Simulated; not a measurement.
# MgCd2S3: a closer look at a trial structure, part 2 of 2

Aim: for this structure of MgCd2S3, see whether it has a gap, which orbitals make up the states near it and how charge is shared, tighten the relaxation, compute its phonons and see how the gap depends on the level of theory.

DFT PBE, scalar-relativistic, plane waves, PAW. Earlier steps stand in the parts before.

## Step 5: Phonons on a q mesh

Input file input.yaml:

```yaml
crystal:
  lattice:
    - [4.1391142271, 0.0, 0.0]
    - [-2.0695571135, 3.5845780698, 0.0]
    - [0.0, 0.0, 10.1214182658]
  atoms:
    - { symbol: Mg, position: [0.6666666667, 0.3333333333, 0.331286187] }
    - { symbol: Cd, position: [0.0, 0.0, 0.0052542376] }
    - { symbol: Cd, position: [0.3333333333, 0.6666666667, 0.6633704503] }
    - { symbol: S, position: [0.3333333333, 0.6666666667, 0.9163856889] }
    - { symbol: S, position: [0.6666666667, 0.3333333333, 0.5748175809] }
    - { symbol: S, position: [0.0, 0.0, 0.2588858553] }
basis:
  ecutwfc: 420
kpoints:
  mp_grid: { grid: [12, 12, 4] }
hamiltonian:
  xc: pbe
scf:
  occupations: { method: fixed }
output:
  eigenvalues: true
phonons:
  method: dfpt
  dielectric: true
  rigid_motions: translations
  eigenvectors: true
  qmesh: [2, 2, 1]
  temperatures: { t_max: 1000, t_step: 100 }
  qpath:
    path:
      - [[0.0, 0.0, 0.0], [0.5, 0.0, 0.0], [0.33333333, 0.33333333, 0.0], [0.0, 0.0, 0.0], [0.0, 0.0, 0.5], [0.5, 0.0, 0.5], [0.33333333, 0.33333333, 0.5], [0.0, 0.0, 0.5]]
      - [[0.5, 0.0, 0.5], [0.5, 0.0, 0.0]]
      - [[0.33333333, 0.33333333, 0.5], [0.33333333, 0.33333333, 0.0]]
    npoints: 8
```

Command:

```console
> dft run input.yaml --threads 1 --pin off --max-ram 2560MiB --backend cpu --events-out ev --progress --plain --runs-dir out
```

What it wrote:

```text
Warning: phonons: the dynamical matrix that this run interpolates holds no multipole term above the dipole-dipole one, and a site of this crystal is no centre of inversion, so its interpolated transverse optical and acoustic branches and sound speeds can stay off near Gamma, and the density of states and the thermodynamics with them. What a run solves at a wave vector of phonons.qpoints, Gamma apart, where the deck admits one, is free of this, and under fd what a larger phonons.supercell samples
Warning: RAYON_NUM_THREADS=1 ignored (pool sized by the plan → 1); use --threads N
Engine: dft, aarch64-unknown-linux-gnu
Pseudopotentials: kind: paw
Pseudopotential: Mg, paw, valence charge 10, recommended cutoff 420 eV (normal), Mg.paw
Pseudopotential: Cd, paw, valence charge 20, recommended cutoff 420 eV (normal), Cd.paw
Pseudopotential: S, paw, valence charge 6, recommended cutoff 420 eV (normal), S.paw
Functional definition: PBE
  parameter kappa = 0.804
  parameter beta = 0.06672455060314922
  exchange = pbe_x(kappa = kappa, mu = beta*pi^2/3)
  correlation = pbe_c(beta = beta)
Crystal: 6 atoms, lattice volume = 150.171 Å³
Basis set: ecut = 420 eV, 2877 PW (Γ), exchange–correlation on 60×60×144 points (8 copies of the dense FFT grid, shifted against one another)
Bands: 41, of which v1, the nominal top of the filled ones, is band 34 counted from 1 (33 counted from 0)
Symmetry: 6 space group operations
k-points: 164 of 576 (irreducible under 2 space group operations, time reversal used)
Non-local potential: Mg, projectors of the file, l = 0: 3, l = 1: 2, l = 2: 1
Non-local potential: Cd, projectors of the file, l = 0: 3, l = 1: 2, l = 2: 2, l = 3: 1
Non-local potential: S, projectors of the file, l = 0: 2, l = 1: 2, l = 2: 2
PAW form: soft (Blöchl's): semilocal exchange-correlation on the pseudo side does not see the compensation charge
PAW one-centre angular grid: Mg, 110 points (default); XC on 64 Gauss nodes
PAW one-centre angular grid: Cd, 590 points (default); XC on 64 Gauss nodes
PAW one-centre angular grid: S, 110 points (default); XC on 64 Gauss nodes
Initial density: superposition of atomic densities (neutral atoms: chi_scale 0, normalization atom), corrected by the library's trained network
Initial wavefunctions: pseudopotential atomic-orbital guess
Functional: x = pbe(κ = 0.804, μ = 0.2195149727645171), c = pbe(β = 0.06672455060314922)
SCF iter   1: F=—  HF=-21144.352940 eV  |F-HF|=—  |Δ(HF+E_count)|=         —  Δρ=7.00e-4  dr2=4.73e-3  ethr=1.77e-3  ⟨swp⟩=5.0  Hψ=21355  notcnv=0  defer=813
preconditioner: auto → Resta (q_TF=auto, 2.391 Å⁻¹)  ε∞=4.4  [insulator: Δε(μ)=1.503 eV  Ē_g=10.883 eV  n_scr=36 (ndim 8)  ℏωp=20.1 eV  f_vac=0.109  ε∞_Penn≈4.4]
SCF iter   2: F=—  HF=-21144.353890 eV  |F-HF|=—  |Δ(HF+E_count)|=   9.50e-4  Δρ=3.73e-4  dr2=1.19e-3  ethr=6.95e-6  ⟨swp⟩=2.0  Hψ=11979  notcnv=0  defer=820
SCF iter   3: F=—  HF=-21144.353629 eV  |F-HF|=—  |Δ(HF+E_count)|=   2.60e-4  Δρ=2.03e-4  dr2=1.39e-4  ethr=1.75e-6  ⟨swp⟩=2.0  Hψ=8223  notcnv=0  defer=820
SCF iter   4: F=—  HF=-21144.353595 eV  |F-HF|=—  |Δ(HF+E_count)|=   3.48e-5  Δρ=8.13e-5  dr2=2.60e-5  ethr=2.05e-7  ⟨swp⟩=2.0  Hψ=10474  notcnv=0  defer=645
SCF iter   5: F=—  HF=-21144.353584 eV  |F-HF|=—  |Δ(HF+E_count)|=   1.09e-5  Δρ=3.19e-5  dr2=2.12e-6  ethr=3.82e-8  ⟨swp⟩=2.1  Hψ=9744  notcnv=0  defer=342
SCF iter   6: F=—  HF=-21144.353586 eV  |F-HF|=—  |Δ(HF+E_count)|=   2.55e-6  Δρ=1.24e-5  dr2=3.00e-7  ethr=3.12e-9  ⟨swp⟩=2.0  Hψ=11574  notcnv=0  defer=307
SCF iter   7: F=—  HF=-21144.353586 eV  |F-HF|=—  |Δ(HF+E_count)|=   2.55e-7  Δρ=3.54e-6  dr2=2.64e-8  ethr=4.41e-10  ⟨swp⟩=2.0  Hψ=9709  notcnv=0  defer=308
SCF iter   8: F=—  HF=-21144.353586 eV  |F-HF|=—  |Δ(HF+E_count)|=   3.82e-8  Δρ=1.13e-6  dr2=2.00e-9  ethr=3.89e-11  ⟨swp⟩=2.0  Hψ=11688  notcnv=0  defer=308
SCF iter   9: F=—  HF=-21144.353586 eV  |F-HF|=—  |Δ(HF+E_count)|=   1.62e-9  Δρ=3.39e-7  dr2=2.06e-10  ethr=2.94e-12  ⟨swp⟩=2.0  Hψ=11690  notcnv=0  defer=308
SCF iter  10: F=-21144.353586 eV  HF=-21144.353586 eV  |F-HF|=7.28e-12  |Δ(HF+E_count)|=  2.95e-10  Δρ=1.36e-7  dr2=3.13e-11  ethr=1.00e-12  ⟨swp⟩=12.8  Hψ=41001  notcnv=0
SCF 1 converged in 10 iterations: F = -21144.353586 eV  dr2 = 3.13e-11
DFPT response loops at Γ: preconditioner auto → Resta (q_TF=auto, 2.391 Å⁻¹)  ε∞=6.3 (no band partly filled); β = 1.00, the filter's whole step (`scf.mixing.beta` (0.50) is not read by the response loops at its default; to damp them type it under 1.00, their step now; it binds the ground state too); Broyden in place of MSR1
the run's response loops start from zero, take more passes and end by a threshold: the memory limit or budget leaves too little room for the subspace of the ground state's own states beside the solves, or none could be made (phonons.method)
WARN: field response: the 12×12×4 k-mesh looks too coarse for the field response at k = (0.0000, 0.0000, 0.0000), direct gap 1.528 eV: take ε∞, Z* and everything formed from them as unconverged in the mesh. The response there varies over an interband length of 3.04 Å as this mesh's differences read it, which a coarse mesh reads short; the mesh's real-space period, 40.5 Å, is under 14 times that, 42.5 Å: for the points inside a basis there was no room: the run's memory limit does not hold the making of the basis; else type a denser kpoints.mp_grid, and compare
```

Wall time 43 min (1 thread of Arm Neoverse V2, shared host).

The run hit its time limit, so its numbers aren't used.

## Step 6: Linear response at Γ

input.yaml: that of step 5 with these lines changed.

```diff
@@ -27,9 +27 @@
   eigenvectors: true
-  qmesh: [2, 2, 1]
-  temperatures: { t_max: 1000, t_step: 100 }
-  qpath:
-    path:
-      - [[0.0, 0.0, 0.0], [0.5, 0.0, 0.0], [0.33333333, 0.33333333, 0.0], [0.0, 0.0, 0.0], [0.0, 0.0, 0.5], [0.5, 0.0, 0.5], [0.33333333, 0.33333333, 0.5], [0.0, 0.0, 0.5]]
-      - [[0.5, 0.0, 0.5], [0.5, 0.0, 0.0]]
-      - [[0.33333333, 0.33333333, 0.5], [0.33333333, 0.33333333, 0.0]]
-    npoints: 8
```

Command:

```console
> dft run input.yaml --threads 1 --pin off --max-ram 2560MiB --backend cpu --events-out ev --progress --plain --runs-dir out
```

What it wrote:

```text
Warning: RAYON_NUM_THREADS=1 ignored (pool sized by the plan → 1); use --threads N
Engine: dft, aarch64-unknown-linux-gnu
Pseudopotentials: kind: paw
Pseudopotential: Mg, paw, valence charge 10, recommended cutoff 420 eV (normal), Mg.paw
Pseudopotential: Cd, paw, valence charge 20, recommended cutoff 420 eV (normal), Cd.paw
Pseudopotential: S, paw, valence charge 6, recommended cutoff 420 eV (normal), S.paw
Functional definition: PBE
  parameter kappa = 0.804
  parameter beta = 0.06672455060314922
  exchange = pbe_x(kappa = kappa, mu = beta*pi^2/3)
  correlation = pbe_c(beta = beta)
Crystal: 6 atoms, lattice volume = 150.171 Å³
Basis set: ecut = 420 eV, 2877 PW (Γ), exchange–correlation on 60×60×144 points (8 copies of the dense FFT grid, shifted against one another)
Bands: 41, of which v1, the nominal top of the filled ones, is band 34 counted from 1 (33 counted from 0)
Symmetry: 6 space group operations
k-points: 164 of 576 (irreducible under 2 space group operations, time reversal used)
Non-local potential: Mg, projectors of the file, l = 0: 3, l = 1: 2, l = 2: 1
Non-local potential: Cd, projectors of the file, l = 0: 3, l = 1: 2, l = 2: 2, l = 3: 1
Non-local potential: S, projectors of the file, l = 0: 2, l = 1: 2, l = 2: 2
PAW form: soft (Blöchl's): semilocal exchange-correlation on the pseudo side does not see the compensation charge
PAW one-centre angular grid: Mg, 110 points (default); XC on 64 Gauss nodes
PAW one-centre angular grid: Cd, 590 points (default); XC on 64 Gauss nodes
PAW one-centre angular grid: S, 110 points (default); XC on 64 Gauss nodes
Initial density: superposition of atomic densities (neutral atoms: chi_scale 0, normalization atom), corrected by the library's trained network
Initial wavefunctions: pseudopotential atomic-orbital guess
Functional: x = pbe(κ = 0.804, μ = 0.2195149727645171), c = pbe(β = 0.06672455060314922)
SCF iter   1: F=—  HF=-21144.352940 eV  |F-HF|=—  |Δ(HF+E_count)|=         —  Δρ=7.00e-4  dr2=4.73e-3  ethr=1.77e-3  ⟨swp⟩=5.0  Hψ=21355  notcnv=0  defer=813
preconditioner: auto → Resta (q_TF=auto, 2.391 Å⁻¹)  ε∞=4.4  [insulator: Δε(μ)=1.503 eV  Ē_g=10.883 eV  n_scr=36 (ndim 8)  ℏωp=20.1 eV  f_vac=0.109  ε∞_Penn≈4.4]
SCF iter   2: F=—  HF=-21144.353890 eV  |F-HF|=—  |Δ(HF+E_count)|=   9.50e-4  Δρ=3.73e-4  dr2=1.19e-3  ethr=6.95e-6  ⟨swp⟩=2.0  Hψ=11979  notcnv=0  defer=820
SCF iter   3: F=—  HF=-21144.353629 eV  |F-HF|=—  |Δ(HF+E_count)|=   2.60e-4  Δρ=2.03e-4  dr2=1.39e-4  ethr=1.75e-6  ⟨swp⟩=2.0  Hψ=8223  notcnv=0  defer=820
SCF iter   4: F=—  HF=-21144.353595 eV  |F-HF|=—  |Δ(HF+E_count)|=   3.48e-5  Δρ=8.13e-5  dr2=2.60e-5  ethr=2.05e-7  ⟨swp⟩=2.0  Hψ=10474  notcnv=0  defer=645
SCF iter   5: F=—  HF=-21144.353584 eV  |F-HF|=—  |Δ(HF+E_count)|=   1.09e-5  Δρ=3.19e-5  dr2=2.12e-6  ethr=3.82e-8  ⟨swp⟩=2.1  Hψ=9744  notcnv=0  defer=342
SCF iter   6: F=—  HF=-21144.353586 eV  |F-HF|=—  |Δ(HF+E_count)|=   2.55e-6  Δρ=1.24e-5  dr2=3.00e-7  ethr=3.12e-9  ⟨swp⟩=2.0  Hψ=11574  notcnv=0  defer=307
SCF iter   7: F=—  HF=-21144.353586 eV  |F-HF|=—  |Δ(HF+E_count)|=   2.55e-7  Δρ=3.54e-6  dr2=2.64e-8  ethr=4.41e-10  ⟨swp⟩=2.0  Hψ=9709  notcnv=0  defer=308
SCF iter   8: F=—  HF=-21144.353586 eV  |F-HF|=—  |Δ(HF+E_count)|=   3.82e-8  Δρ=1.13e-6  dr2=2.00e-9  ethr=3.89e-11  ⟨swp⟩=2.0  Hψ=11688  notcnv=0  defer=308
SCF iter   9: F=—  HF=-21144.353586 eV  |F-HF|=—  |Δ(HF+E_count)|=   1.62e-9  Δρ=3.39e-7  dr2=2.06e-10  ethr=2.94e-12  ⟨swp⟩=2.0  Hψ=11690  notcnv=0  defer=308
SCF iter  10: F=-21144.353586 eV  HF=-21144.353586 eV  |F-HF|=7.28e-12  |Δ(HF+E_count)|=  2.95e-10  Δρ=1.36e-7  dr2=3.13e-11  ethr=1.00e-12  ⟨swp⟩=12.8  Hψ=41001  notcnv=0
SCF 1 converged in 10 iterations: F = -21144.353586 eV  dr2 = 3.13e-11
DFPT response loops at Γ: preconditioner auto → Resta (q_TF=auto, 2.391 Å⁻¹)  ε∞=6.3 (no band partly filled); β = 1.00, the filter's whole step (`scf.mixing.beta` (0.50) is not read by the response loops at its default; to damp them type it under 1.00, their step now; it binds the ground state too); Broyden in place of MSR1
the run's response loops start from zero, take more passes and end by a threshold: the memory limit or budget leaves too little room for the subspace of the ground state's own states beside the solves, or none could be made (phonons.method)
WARN: field response: the 12×12×4 k-mesh looks too coarse for the field response at k = (0.0000, 0.0000, 0.0000), direct gap 1.528 eV: take ε∞, Z* and everything formed from them as unconverged in the mesh. The response there varies over an interband length of 3.04 Å as this mesh's differences read it, which a coarse mesh reads short; the mesh's real-space period, 40.5 Å, is under 14 times that, 42.5 Å: for the points inside a basis there was no room: the run's memory limit does not hold the making of the basis; else type a denser kpoints.mp_grid, and compare
```

Run time: 14 min. Hardware: 1 thread of Arm Neoverse V2, shared host.

The run hit its time limit, so its numbers aren't used.

## Step 7: Level of theory: r2SCAN

Input file input.yaml:

```yaml
crystal:
  lattice:
    - [4.1392128768, 0.0, 0.0]
    - [-2.0696064384, 3.584663503, 0.0]
    - [0.0, 0.0, 10.1206945803]
  atoms:
    - { symbol: Mg, position: [0.6666666667, 0.3333333333, 0.3312603396] }
    - { symbol: Cd, position: [0.0, 0.0, 0.0052684202] }
    - { symbol: Cd, position: [0.3333333333, 0.6666666667, 0.6633332555] }
    - { symbol: S, position: [0.3333333333, 0.6666666667, 0.9164086375] }
    - { symbol: S, position: [0.6666666667, 0.3333333333, 0.5747787911] }
    - { symbol: S, position: [0.0, 0.0, 0.258950556] }
basis:
  ecutwfc: 500
kpoints:
  mp_grid: { grid: [12, 12, 4] }
  band_path:
    path:
      - [[0.0, 0.0, 0.0], [0.5, 0.0, 0.0], [0.33333333, 0.33333333, 0.0], [0.0, 0.0, 0.0], [0.0, 0.0, 0.5], [0.5, 0.0, 0.5], [0.33333333, 0.33333333, 0.5], [0.0, 0.0, 0.5]]
      - [[0.5, 0.0, 0.5], [0.5, 0.0, 0.0]]
      - [[0.33333333, 0.33333333, 0.5], [0.33333333, 0.33333333, 0.0]]
    npoints: 14
hamiltonian:
  xc: r2scan
scf:
  occupations: { method: gaussian, width: 0.02 }
  n_extra_bands: 15
output:
  forces: true
  stress: true
  eigenvalues: true
  populations: true
  dos: { projected: true, de: 0.02, nscf_kmesh: { grid: [18, 18, 6] } }
  bader: true
  write_density: true
  write_potential: true
  elf: true
  volumetric_format: npy
```

Command:

```console
> dft run input.yaml --threads 1 --pin off --max-ram 2560MiB --backend cpu --events-out ev --progress --plain --runs-dir out
```

What it wrote:

```text
Warning: RAYON_NUM_THREADS=1 ignored (pool sized by the plan → 1); use --threads N
scf.n_extra_bands = 15 over 34 filled bands (N_el = 68.0): the run solves 49 bands
Engine: dft, aarch64-unknown-linux-gnu
Pseudopotentials: kind: paw
Pseudopotential: Mg, paw, valence charge 10, recommended cutoff 500 eV (meta_gga), Mg.paw
Pseudopotential: Cd, paw, valence charge 20, recommended cutoff 500 eV (meta_gga), Cd.paw
Pseudopotential: S, paw, valence charge 6, recommended cutoff 500 eV (meta_gga), S.paw
Functional definition: r2SCAN
  parameter k0 = 0.174
  parameter k1 = 0.065
  parameter a1 = 4.9479
  exchange = r2scan_x(k0 = k0, k1 = k1, a1 = a1)
  correlation = r2scan_c
Crystal: 6 atoms, lattice volume = 150.168 Å³
Basis set: ecut = 500 eV, 3787 PW (Γ), exchange–correlation on 128×128×300 points (64 copies of the dense FFT grid, shifted against one another)
Bands: 49, of which v1, the nominal top of the filled ones, is band 34 counted from 1 (33 counted from 0)
Symmetry: 6 space group operations
Space group: P3m1 (ITA 156), of the structure as read, at distance tolerance 5.3e-5 Å
k-points: 69 of 576 (time reversal used)
Non-local potential: Mg, projectors of the file, l = 0: 3, l = 1: 2, l = 2: 1
Non-local potential: Cd, projectors of the file, l = 0: 3, l = 1: 2, l = 2: 2, l = 3: 1
Non-local potential: S, projectors of the file, l = 0: 2, l = 1: 2, l = 2: 2
PAW form: soft (Blöchl's): semilocal exchange-correlation on the pseudo side does not see the compensation charge
PAW frozen core: Mg, regenerated for the run's functional (the file was generated under x = pbe(κ = 0.804, μ = 0.2195149727645171), c = pbe(β = 0.06672455060314922))
PAW frozen core: Cd, regenerated for the run's functional (the file was generated under x = pbe(κ = 0.804, μ = 0.2195149727645171), c = pbe(β = 0.06672455060314922))
PAW frozen core: S, regenerated for the run's functional (the file was generated under x = pbe(κ = 0.804, μ = 0.2195149727645171), c = pbe(β = 0.06672455060314922))
PAW one-centre angular grid: Mg, 302 points (default); XC on 224 Gauss nodes
PAW one-centre angular grid: Cd, 590 points (default); XC on 160 Gauss nodes
PAW one-centre angular grid: S, 302 points (default); XC on 160 Gauss nodes
Initial density: superposition of atomic densities (neutral atoms: chi_scale 0, normalization atom), corrected by the library's trained network
Initial wavefunctions: pseudopotential atomic-orbital guess
Functional: x = r2scan, c = r2scan; τ floored in thin density (d = 2e-4 eV/Å³)
SCF iter   1: F=—  HF=-21186.652740 eV  |F-HF|=—  |Δ(HF+E_count)|=         —  Δρ=5.95e-3  dr2=2.83e-2  dr2_τ=3.73e-2  ethr=1.77e-3  ⟨swp⟩=6.6  Hψ=14260  notcnv=0  defer=187
preconditioner: auto → Resta (q_TF=auto, 2.391 Å⁻¹)  ε∞=3.2  [insulator: Δε(μ)=1.960 eV  Ē_g=13.533 eV  σ=0.020 eV  W_gap=1.00  n_scr=36 (ndim 8)  ℏωp=20.1 eV  f_vac=0.109  D(μ)=0.00/eV (n_scr^D=0)  ε∞_Penn≈3.2]
SCF iter   2: F=—  HF=-21186.696494 eV  |F-HF|=—  |Δ(HF+E_count)|=   4.38e-2  Δρ=3.16e-3  dr2=7.58e-3  dr2_τ=9.95e-4  ethr=4.16e-5  ⟨swp⟩=3.0  Hψ=6888  notcnv=0  defer=648
SCF iter   3: F=—  HF=-21186.698489 eV  |F-HF|=—  |Δ(HF+E_count)|=   1.99e-3  Δρ=7.96e-4  dr2=7.48e-4  dr2_τ=3.92e-5  ethr=1.12e-5  ⟨swp⟩=2.9  Hψ=5179  notcnv=0  defer=648
SCF iter   4: F=—  HF=-21186.698676 eV  |F-HF|=—  |Δ(HF+E_count)|=   1.87e-4  Δρ=1.45e-4  dr2=3.80e-5  dr2_τ=1.69e-6  ethr=1.10e-6  ⟨swp⟩=2.9  Hψ=5160  notcnv=0  defer=648
SCF iter   5: F=—  HF=-21186.698744 eV  |F-HF|=—  |Δ(HF+E_count)|=   6.87e-5  Δρ=6.00e-5  dr2=5.55e-6  dr2_τ=2.20e-7  ethr=5.59e-8  ⟨swp⟩=2.0  Hψ=4733  notcnv=0  defer=648
SCF iter   6: F=—  HF=-21186.698746 eV  |F-HF|=—  |Δ(HF+E_count)|=   1.73e-6  Δρ=1.06e-5  dr2=2.87e-7  dr2_τ=1.22e-8  ethr=8.16e-9  ⟨swp⟩=2.1  Hψ=4251  notcnv=0  defer=648
SCF iter   7: F=-21186.698746 eV  HF=-21186.698746 eV  |F-HF|=4.14e-9  |Δ(HF+E_count)|=   1.44e-7  Δρ=3.08e-6  dr2=2.14e-8  dr2_τ=1.32e-9  ethr=1.47e-10  ⟨swp⟩=15.9  Hψ=24181  notcnv=0
SCF 1 converged in 7 iterations: F = -21186.698746 eV  dr2 = 2.14e-8
NSCF: frozen V_eff on 129 k-points
NSCF: frozen V_eff on 202 k-points
```

Run time: 5.1 min. Hardware: 1 thread of Arm Neoverse V2, shared host.

Time ran out before the run ended; nothing from it is used below.

## Step 8: What came out

What follows sums up all 2 parts.

| quantity | value |
| --- | --- |
| gap | 1.53 eV, direct on the path |
| Bader charges | Mg +1.63, Cd +0.84 to +0.85, S -1.43 to -0.86 e |

It has a gap of 1.53 eV, with the valence top at Γ and the conduction bottom at Γ on the path. Of the projected weight, the top eV of the valence band is S 3p (94 %), and the lowest eV of the conduction band Cd 5s (50 %) and S 3s (21 %). Bader charges of up to 1.6 e point to polar bonding.
